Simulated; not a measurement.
# LuGaAs2 (ordered alloy on rocksalt lattice): Wannier runs under varied settings, part 2 of 2

Which of these Wannier inputs for LuGaAs2 (ordered alloy on rocksalt lattice) end well? Each is run as it stands.

Plane waves, PAW; the settings change from run to run, as each input shows; no spin-orbit coupling unless a run is so named. Earlier steps stand in the parts before.

**3. Try 2**

input.yaml

```yaml
crystal:
  lattice:
    - [3.8976304047, 0.0, 0.0]
    - [0.0, 3.8976304047, 0.0]
    - [0.0, 0.0, 5.7118711169]
  atoms:
    - { symbol: Ga, position: [0.0, 0.0, 0.0] }
    - { symbol: As, position: [0.0, 0.0, 0.5] }
    - { symbol: Lu, position: [0.5, 0.5, 0.5] }
    - { symbol: As, position: [0.5, 0.5, 0.0] }
kpoints:
  mp_grid: { grid: [6, 6, 4] }
  band_path:
    path:
      - [[0.0, 0.0, 0.0], [-8.626708122022e-51, 0.5, 0.0], [0.5, 0.5, 0.0], [0.0, 0.0, 0.0], [0.0, 0.0, 0.5], [-8.626708122022e-51, 0.5, 0.5], [0.5, 0.5, 0.5], [0.0, 0.0, 0.5]]
      - [[-8.626708122022e-51, 0.5, 0.0], [-8.626708122022e-51, 0.5, 0.5]]
      - [[0.5, 0.5, 0.0], [0.5, 0.5, 0.5]]
    npoints: 10
hamiltonian:
  xc: pbe
scf:
  occupations: { method: fermi_dirac, width: 0.02 }
  n_extra_bands: 11
output:
  forces: false
  stress: false
  eigenvalues: true
  wannier:
    kmesh: [4, 4, 4]
    projections: [{ species: Lu, l: d, shell: 5 }, { species: As, l: p, shell: 4 }]
    minimise: true
    write_hr: true
    conv_tol: 1.0e-08
    max_iter: 3000
    disentanglement: { window: [2.16, 21.16], frozen_window: [7.16, 13.16] }
```

The run is started by

```sh
$ dft run input.yaml --threads 4 --pin off --max-ram 3686MiB --backend cpu --events-out ev --progress --plain --runs-dir out
```

The log of the run:

```text
Warning: RAYON_NUM_THREADS=4 ignored (pool sized by the plan → 4); use --threads N
Lu: projections on atomic orbitals take those of the free atom [Kr 4d10] 4f14 5s2 5p6 5d1 6s2, of charge +0.00 (hamiltonian.pseudopotentials.projection_atoms); the dataset's partial waves leave at most 5.1e-5 of an orbital's norm unspanned inside its sphere
scf.n_extra_bands = 11 over 34 filled bands (N_el = 68.0): the run solves 45 bands
Engine: dft, aarch64-unknown-linux-gnu
Pseudopotentials: kind: paw
Pseudopotential: Ga, paw, valence charge 13, recommended cutoff 420 eV (normal), Ga.paw
Pseudopotential: As, paw, valence charge 15, recommended cutoff 420 eV (normal), As.paw
Pseudopotential: Lu, paw, valence charge 25, recommended cutoff 420 eV (normal), Lu.paw
Functional definition: PBE
  parameter kappa = 0.804
  parameter beta = 0.06672455060314922
  exchange = pbe_x(kappa = kappa, mu = beta*pi^2/3)
  correlation = pbe_c(beta = beta)
Crystal: 4 atoms, lattice volume = 86.772 Å³
Basis set: ecut = 420 eV, 1707 PW (Γ)
Bands: 45, of which v1, the nominal top of the filled ones, is band 34 counted from 1 (33 counted from 0)
Symmetry: 16 space group operations
Space group: P4/mmm (ITA 123), of the structure as read, at distance tolerance 4.4e-5 Å
k-points: 30 of 144
Non-local potential: Ga, projectors of the file, l = 0: 2, l = 1: 2, l = 2: 3, l = 3: 1
Non-local potential: As, projectors of the file, l = 0: 2, l = 1: 2, l = 2: 3, l = 3: 1
Non-local potential: Lu, projectors of the file, l = 0: 3, l = 1: 2, l = 2: 2, l = 3: 3
PAW form: soft (Blöchl's): semilocal exchange-correlation on the pseudo side does not see the compensation charge
PAW one-centre angular grid: Ga, 590 points (default); XC on 64 Gauss nodes
PAW one-centre angular grid: As, 590 points (default); XC on 64 Gauss nodes
PAW one-centre angular grid: Lu, 590 points (default); XC on 64 Gauss nodes
Initial density: superposition of atomic densities (neutral atoms: chi_scale 0, normalization atom), corrected by the library's trained network
Initial wavefunctions: pseudopotential atomic-orbital guess
Functional: x = pbe(κ = 0.804, μ = 0.2195149727645171), c = pbe(β = 0.06672455060314922)
SCF iter   1: F=—  HF=-28230.133011 eV  |F-HF|=—  |Δ(HF+E_count)|=         —  Δρ=1.83e-3  dr2=3.11e-3  ethr=1.77e-3  ⟨swp⟩=5.5  Hψ=5721  notcnv=0  defer=10
preconditioner: auto → Kerker (q_TF=auto, 2.620 Å⁻¹)  [metal: Δε(μ)=0.024 eV  Ē_g=14.711 eV  σ=0.020 eV  W_gap=0.28  n_scr=28 (ndim 8)  ℏωp=27.0 eV  f_vac=0.000  D(μ)=3.55/eV (n_scr^D=28)]
SCF iter   2: F=—  HF=-28230.130982 eV  |F-HF|=—  |Δ(HF+E_count)|=   2.03e-3  Δρ=1.10e-3  dr2=1.11e-3  ethr=4.57e-6  ⟨swp⟩=2.8  Hψ=3374  notcnv=0  defer=100
SCF iter   3: F=—  HF=-28230.131149 eV  |F-HF|=—  |Δ(HF+E_count)|=   1.67e-4  Δρ=5.50e-4  dr2=2.18e-4  ethr=1.63e-6  ⟨swp⟩=2.4  Hψ=2243  notcnv=0  defer=100
SCF iter   4: F=—  HF=-28230.130920 eV  |F-HF|=—  |Δ(HF+E_count)|=   2.28e-4  Δρ=1.87e-4  dr2=2.65e-5  ethr=3.21e-7  ⟨swp⟩=3.0  Hψ=3089  notcnv=0  defer=100
SCF iter   5: F=—  HF=-28230.130918 eV  |F-HF|=—  |Δ(HF+E_count)|=   2.58e-6  Δρ=9.59e-5  dr2=6.16e-6  ethr=3.90e-8  ⟨swp⟩=2.0  Hψ=2036  notcnv=0  defer=100
SCF iter   6: F=—  HF=-28230.130921 eV  |F-HF|=—  |Δ(HF+E_count)|=   3.47e-6  Δρ=2.71e-5  dr2=7.33e-7  ethr=9.06e-9  ⟨swp⟩=2.0  Hψ=1977  notcnv=0  defer=100
SCF iter   7: F=—  HF=-28230.130921 eV  |F-HF|=—  |Δ(HF+E_count)|=   1.61e-7  Δρ=1.37e-5  dr2=1.63e-7  ethr=1.08e-9  ⟨swp⟩=2.3  Hψ=2315  notcnv=0  defer=100
SCF iter   8: F=-28230.130921 eV  HF=-28230.130921 eV  |F-HF|=4.82e-8  |Δ(HF+E_count)|=   6.07e-8  Δρ=6.29e-6  dr2=2.39e-8  ethr=1.47e-10  ⟨swp⟩=9.8  Hψ=6353  notcnv=0
SCF 1 converged in 8 iterations: F = -28230.130921 eV  dr2 = 2.39e-8
NSCF: frozen V_eff on 93 k-points
NSCF: frozen V_eff on 22 k-points
WARN: eigensolver did not converge (k=7): 1 band(s) unlocked after 20 sweeps at ethr=1.05e-12 eV (storage-precision floor; scheduled 1.00e-12 eV) (lowest unlocked band 44, counted from 0; max residual 2.47e-5 eV among the unlocked bands, 2.47e-5 eV over every band; other slots of this pass that fall short are told together in one closing line; warning suppressed until the next SCF loop or pass starts)
the Wannier pass solved 22 of the 64 points of its mesh, and has the states at the others by symmetry: states obtained by the crystal's operations at points that were solved too leave a residual of 2.66e-13 eV (read by the count's bands and the next), within 6.67e-6 eV
NSCF: frozen V_eff on 22 k-points
the Wannier pass solved 22 of the 64 points of its mesh, and has the states at the others by symmetry: states obtained by the crystal's operations at points that were solved too leave a residual of 4.41e-13 eV (read by the count's bands and the next), within 6.67e-6 eV
SCF converged after 8 iterations
Free energy (F): -28230.130921 eV
Harris-Foulkes:  -28230.130921 eV  (|F-HF|=4.82e-8)
Internal energy: -28230.126504 eV  (E = F + TS)
E sigma→0 (E₀):  -28230.128712 eV
Entropy (-TS):   -0.004417 eV (-1.104 meV/atom)
Fermi energy:    11.452559 eV
--- Per-component energies (eV) ---
  E_band       = -470.661961
  E_kinetic    = 742.400680
  E_local      = -12023.254088  (includes V_loc(G=0)·N_el)
  E_nonlocal   = -341.676130
  E_hartree    = 5610.955005
  E_xc         = -447.212987
  E_vxc        = -476.746419  (∫ρ·V_xc dr)
  E_paw        = -13032.505839  (= ΣΔE_a)
  E_vpaw       = 406.700305  (= ΣTr[D̂ρ^β])
  E_aug_tail   = -0.000067  (compensation charges beyond the density's cutoff)
  E_ewald      = -8738.833078
  E_smearing   = -0.004417  (= −TS)
  E_closure    = 0.000000  (closes the sum)
  Σ components = -28230.130921   (vs F -28230.130921, Δ=0.00e0)
--- Band table (eV; the first three rows and the last of 30) ---
  k-point 0: bands = ["-44.3174", "-23.5262", "-23.5226", "-23.4173", "-23.4173", "-23.3949", "-23.1759", "-23.1420", "-23.1420", "-23.0888", "-23.0692", "-15.0667", "-15.0043", "-15.0043", "-3.3493", "-3.2790", "-3.2774", "-3.2637", "-3.2637", "-0.5785", "1.3711", "6.8631", "6.8631", "6.8682", "6.9040", "6.9156", "6.9156", "6.9197", "7.2620", "9.0552", "9.8982", "9.8982", "11.7223", "12.1612", "12.1612", "12.1884", "14.4726", "14.4726", "14.6841", "15.0273", "15.9171", "17.0143", "19.6569", "19.7451", "19.7451"]
  k-point 1: bands = ["-44.3174", "-23.5262", "-23.5226", "-23.4173", "-23.4173", "-23.3956", "-23.1759", "-23.1420", "-23.1420", "-23.0888", "-23.0692", "-15.0669", "-15.0042", "-15.0042", "-3.3447", "-3.2790", "-3.2774", "-3.2638", "-3.2638", "-0.3401", "1.0440", "6.8307", "6.8634", "6.8634", "6.9037", "6.9194", "6.9194", "6.9197", "7.3322", "9.2744", "9.9203", "9.9203", "11.4719", "11.7713", "11.8316", "11.8316", "14.6918", "15.1630", "15.1630", "15.7589", "16.5520", "17.1453", "17.8955", "19.4661", "19.4661"]
  k-point 2: bands = ["-44.3174", "-23.5262", "-23.5226", "-23.4173", "-23.4173", "-23.3963", "-23.1758", "-23.1420", "-23.1420", "-23.0888", "-23.0692", "-15.0671", "-15.0040", "-15.0040", "-3.3400", "-3.2789", "-3.2774", "-3.2640", "-3.2640", "0.1689", "0.4470", "6.8041", "6.8636", "6.8636", "6.9035", "6.9197", "6.9231", "6.9231", "7.9254", "8.3117", "9.9444", "9.9444", "11.5842", "11.5842", "11.8232", "12.4563", "14.6996", "14.8020", "15.8712", "15.8712", "16.1936", "16.5577", "19.3093", "19.3093", "20.7845"]
  k-point 29: bands = ["-44.3136", "-23.5273", "-23.5198", "-23.4177", "-23.4177", "-23.3952", "-23.1752", "-23.1425", "-23.1425", "-23.0882", "-23.0659", "-15.0856", "-15.0856", "-15.0507", "-3.3694", "-3.2949", "-3.2726", "-3.2726", "-3.2360", "1.3337", "2.0757", "6.1021", "6.8835", "6.8835", "6.9240", "6.9245", "6.9245", "6.9348", "6.9699", "7.3104", "7.3104", "9.0352", "9.2701", "9.2701", "13.1596", "14.3719", "14.3719", "14.7131", "15.3325", "17.0604", "17.8996", "18.2146", "18.2146", "20.9827", "21.1587"]
Error: a combination of the trial orbitals is all but absent from the optimal subspace at ik = 2: its weight there is 2.4e-15 of the largest combination's or less, which the computation cannot tell from zero, so that the projections give no starting gauge (the trial orbitals are those of output.wannier.projections, and ik = 2 is k-point 3 of the .win and .amn files); move output.wannier.disentanglement.frozen_window, whose bands are always kept in the subspace
```

Run time: 17 s. Hardware: 4 threads of Arm Neoverse V2, shared host; peak memory 0.49 GiB.

**Diagnosis.** The run stopped with an error. Some combination of the trial orbitals has almost no weight, at one k point, in the states chosen from the window. To mend it, choose trial orbitals that match the bands, or move the windows as the message advises.

**4. Try 3**

input.yaml, as its differences from that of step 3:

```diff
@@ -22,3 +22,3 @@
   occupations: { method: fermi_dirac, width: 0.02 }
-  n_extra_bands: 11
+  n_extra_bands: 6
 output:
@@ -29,3 +29,3 @@
     kmesh: [4, 4, 4]
-    projections: [{ species: Lu, l: d, shell: 5 }, { species: As, l: p, shell: 4 }]
+    projections: []
     minimise: true
@@ -33,3 +33,2 @@
     conv_tol: 1.0e-08
-    max_iter: 3000
-    disentanglement: { window: [2.16, 21.16], frozen_window: [7.16, 13.16] }
+    max_iter: 1000
```

The run is started by

```sh
$ dft run input.yaml --threads 4 --pin off --max-ram 3686MiB --backend cpu --events-out ev --progress --plain --runs-dir out
```

The log of the run:

```text
Error: invalid value for `output.wannier.projections`: must list at least one trial orbital
```

Run time: 0.1 s. Hardware: 4 threads of Arm Neoverse V2, shared host; peak memory 0.088 GiB.

What is wrong: Refused before any calculation. No trial orbital is listed. Cure: list the trial orbitals.

**5. Summary**

This closing draws on all 2 parts.

```tsv
try	settings	ended	fault	time
1	PBE, 16 functions, 4×4×4, window -13.84 to 28.16 eV, frozen 4.16 to 13.66 eV	stopped by an error	some combination of the trial orbitals has almost no weight, at one k point, in the states chosen from the window	20 s
2	PBE, 11 functions, 4×4×4, window 2.16 to 21.16 eV, frozen 7.16 to 13.16 eV	stopped by an error	some combination of the trial orbitals has almost no weight, at one k point, in the states chosen from the window	17 s
3	PBE, 0 functions, 4×4×4	refused	no trial orbital is listed	0.1 s
```

In words: 2 stopped by an error, 1 refused. No run passed without a fault or warning, so no result is quoted.
